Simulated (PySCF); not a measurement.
# C3H4BrF (SMILES F[C@@H]1C[C@@H]1Br): MP2/ANO-RCC-VDZ (sfX2C)

Aim: the vertical ionisation energy of C3H4BrF at MP2/ANO-RCC-VDZ (sfX2C), from 2 runs. Input form: a Python script.

The calculation is run with PySCF 2.14.0.

### 1 The molecule

The species is C3H4BrF (9 atoms), meant as a singlet with charge 0. As SMILES, `F[C@@H]1C[C@@H]1Br`. The coordinates come from a GFN2-xTB relaxation.

Bond lengths: F1–C2 1.355 Å, C2–C3 1.495 Å, C2–C4 1.497 Å, C3–C4 1.501 Å, C4–Br5 1.922 Å, C2–H6 1.084 Å, C3–H7 1.080 Å, C3–H8 1.079 Å, C4–H9 1.081 Å. Some angles: F1–C2–C3 118.0°, F1–C2–C4 119.0°, C3–C2–C4 60.2°, C2–C3–C4 59.9°, C2–C4–C3 59.8°, C2–C4–Br5 119.7°, C3–C4–Br5 119.1°, F1–C2–H6 110.2°, C3–C2–H6 121.6°, C4–C2–H6 120.0°.

### 2 A single-point energy at MP2/ANO-RCC-VDZ (sfX2C)

The input, job.py:

```python
from pyscf import gto, mp

mol = gto.Mole()
mol.atom = '''
F        0.893540       0.606920      -1.576810
C        0.725330       0.423370      -0.244780
C        0.148320      -0.876180       0.217760
C       -0.663280       0.382640       0.312120
Br      -2.168260       0.613970      -0.860840
H        1.515220       0.922790       0.304920
H       -0.123660      -1.583330      -0.552040
H        0.524140      -1.325030       1.124220
H       -0.851340       0.834830       1.275450
'''
mol.charge = 0
mol.spin = 0
mol.basis = 'ano-rcc-vdz'
mol.verbose = 3
mol.max_memory = 1860
mol.build()

myscf = mol.RHF()
myscf = myscf.x2c()
myscf.conv_tol = 1e-10
myscf.kernel()
if not myscf.converged:
    myscf = myscf.newton().run(myscf.mo_coeff, myscf.mo_occ)

pt = mp.MP2(myscf, frozen=13).run()
energy = pt.e_tot
print('E(%s) = %.9f' % ('MP2', energy))
```

Launch:

```sh
$ OMP_NUM_THREADS=1 python job.py
```

The program printed:

```text
converged SCF energy = -2819.86463616397
E(RMP2) = -2820.28169675089  E_corr = -0.417060586917903
E(SCS-RMP2) = -2820.27610907971  E_corr = -0.411472915738115
E(MP2) = -2820.281696751
```

Run time: 12 s. Hardware: 1 thread of Arm Neoverse V1, shared host; peak memory 0.18 GiB.

### 3 The doublet cation at the same level

The input, run.py:

```python
from pyscf import gto, scf, mp

system = gto.M(
    atom='''
F      0.893540     0.606920    -1.576810
C      0.725330     0.423370    -0.244780
C      0.148320    -0.876180     0.217760
C     -0.663280     0.382640     0.312120
Br    -2.168260     0.613970    -0.860840
H      1.515220     0.922790     0.304920
H     -0.123660    -1.583330    -0.552040
H      0.524140    -1.325030     1.124220
H     -0.851340     0.834830     1.275450
''',
    charge=1,
    basis='ano-rcc-vdz',
    verbose=4,
    spin=1,
    max_memory=1860,
)

myscf = scf.UHF(system)
myscf = myscf.x2c()
myscf.conv_tol = 1e-10
myscf.kernel()
if not myscf.converged:
    myscf = myscf.newton().run(myscf.mo_coeff, myscf.mo_occ)

pt = mp.MP2(myscf, frozen=13).run()
e_tot = pt.e_tot
print('E(%s) = %.9f' % ('MP2', e_tot))
```

Launch:

```sh
$ OMP_NUM_THREADS=1 python run.py
```

The program printed:

```text
PySCF version 2.14.0

[INPUT] num. atoms = 9
[INPUT] num. electrons = 65
[INPUT] charge = 1
[INPUT] spin (= nelec alpha-beta = 2S) = 1
[INPUT] symmetry False subgroup None
[INPUT] Mole.unit = angstrom
[INPUT] Symbol           X                Y                Z      unit          X                Y                Z       unit  Magmom
[INPUT]  1 F      0.893540000000   0.606920000000  -1.576810000000 AA    1.688545881344   1.146912579521  -2.979739050475 Bohr   0.0
[INPUT]  2 C      0.725330000000   0.423370000000  -0.244780000000 AA    1.370675049931   0.800053349357  -0.462567160771 Bohr   0.0
[INPUT]  3 C      0.148320000000  -0.876180000000   0.217760000000 AA    0.280284178795  -1.655740235821   0.411506760885 Bohr   0.0
[INPUT]  4 C     -0.663280000000   0.382640000000   0.312120000000 AA   -1.253417543902   0.723084804304   0.589821317999 Bohr   0.0
[INPUT]  5 Br    -2.168260000000   0.613970000000  -0.860840000000 AA   -4.097417566849   1.160235148699  -1.626751837071 Bohr   0.0
[INPUT]  6 H      1.515220000000   0.922790000000   0.304920000000 AA    2.863350818463   1.743820370487   0.576215289902 Bohr   0.0
[INPUT]  7 H     -0.123660000000  -1.583330000000  -0.552040000000 AA   -0.233683532564  -2.992060064808  -1.043204409805 Bohr   0.0
[INPUT]  8 H      0.524140000000  -1.325030000000   1.124220000000 AA    0.990481050930  -2.503943806832   2.124467903759 Bohr   0.0
[INPUT]  9 H     -0.851340000000   0.834830000000   1.275450000000 AA   -1.608799438887   1.577600060571   2.410251185577 Bohr   0.0

nuclear repulsion = 322.917439613611
number of shells = 15
number of NR pGTOs = 322
number of NR cGTOs = 66
basis = ano-rcc-vdz
ecp = {}

[... 102 lines left out ...]
SCF not converged.
SCF energy = -2819.48058747771 after 50 cycles  <S^2> = 0.78339173  2S+1 = 2.0331175
[... 1 line left out ...]
******** <class 'pyscf.soscf.newton_ah.SecondOrdersfX2C1eUHF'> ********
method = SecondOrdersfX2C1eUHF
initial guess = minao
damping factor = 0
level_shift factor = 0
DIIS = <class 'pyscf.scf.diis.CDIIS'>
diis_start_cycle = 1
diis_space = 8
diis_damp = 0
SCF conv_tol = 1e-10
SCF conv_tol_grad = None
SCF max_cycles = 50
direct_scf = True
direct_scf_tol = 1e-13
number electrons alpha = 33  beta = 32

******** <class 'pyscf.x2c.sfx2c1e.SpinFreeX2CHelper'> ********
approx = 1e
xuncontract = 1
******** <class 'pyscf.x2c.sfx2c1e.sfX2C1eUHF'> Newton solver flags ********
SCF tol = 1e-10
conv_tol_grad = None
max. SCF cycles = 50
direct_scf = True
direct_scf_tol = 1e-13
max_cycle_inner = 12
max_stepsize = 0.05
ah_start_tol = 1e+09
ah_level_shift = 0
ah_conv_tol = 1e-12
ah_lindep = 1e-14
ah_start_cycle = 1
ah_max_cycle = 40
ah_grad_trust_region = 2.5
kf_interval = 4
kf_trust_region = 5
canonicalization = True
Set conv_tol_grad to 1e-05
[... the frontier-level lines of each cycle are left out ...]
Initial guess E= -2819.48058747771  |g|= 0.0266166
macro= 0  E= -2819.50439569743  delta_E= -0.0238082  |g|= 0.044988  4 KF 21 JK
macro= 1  E= -2819.5054753792  delta_E= -0.00107968  |g|= 0.000306925  5 KF 22 JK
macro= 2  E= -2819.5054754145  delta_E= -3.52975e-08  |g|= 2.95231e-05  2 KF 14 JK
macro= 3  E= -2819.5054754145  delta_E= -3.63798e-12  |g|= 1.69372e-06  1 KF 2 JK
Canonicalize SCF orbitals
macro X = 4  E=-2819.5054754145  |g|= 1.69372e-06  total 13 KF 64 JK
converged SCF energy = -2819.5054754145  <S^2> = 0.7559984  2S+1 = 2.0059894

******** <class 'pyscf.mp.ump2.UMP2'> ********
nocc = (np.int64(20), np.int64(19)), nmo = (53, 53)
frozen orbitals 13
E(UMP2) = -2819.9120261217  E_corr = -0.40655070719661
E(SCS-UMP2) = -2819.90601999172  E_corr = -0.40054457721978
E_corr(same-spin) = -0.100749543941714
E_corr(oppo-spin) = -0.305801163254896
E(MP2) = -2819.912026122
```

It took 15 s on 1 thread of Arm Neoverse V1, shared host; peak memory 0.19 GiB.

### 4 Outcome

Level: MP2/ANO-RCC-VDZ (sfX2C), 13 core orbitals frozen.

| quantity | value |
| --- | --- |
| singlet C3H4BrF: total energy | -2820.28170 Eh |
| singlet C3H4BrF: dipole moment (Hartree–Fock density) | 3.55 D |
| singlet C3H4BrF: HOMO energy (Hartree–Fock orbitals) | -10.89 eV |
| singlet C3H4BrF: LUMO energy (Hartree–Fock orbitals) | 2.21 eV |
| singlet C3H4BrF: HOMO–LUMO gap (Hartree–Fock orbitals) | 13.11 eV |
| singlet C3H4BrF: correlation energy (13 core orbitals frozen) | -417.1 mEh |
| doublet cation: total energy | -2819.91203 Eh |
| doublet cation: HOMO energy (Hartree–Fock orbitals) (highest over α and β) | -17.77 eV |
| doublet cation: LUMO energy (Hartree–Fock orbitals) (lowest over α and β) | -8.64 eV |
| doublet cation: correlation energy (13 core orbitals frozen) | -406.6 mEh |
| doublet cation: ⟨S²⟩ of the reference determinant | 0.756 |
| vertical ionisation energy (to the doublet cation) | 10.059 eV |

In words: The vertical ionisation energy comes to 10.06 eV (971 kJ/mol). Mulliken charges (doublet cation) of the mean-field density run from -0.45 on C4 to +0.81 on Br5.
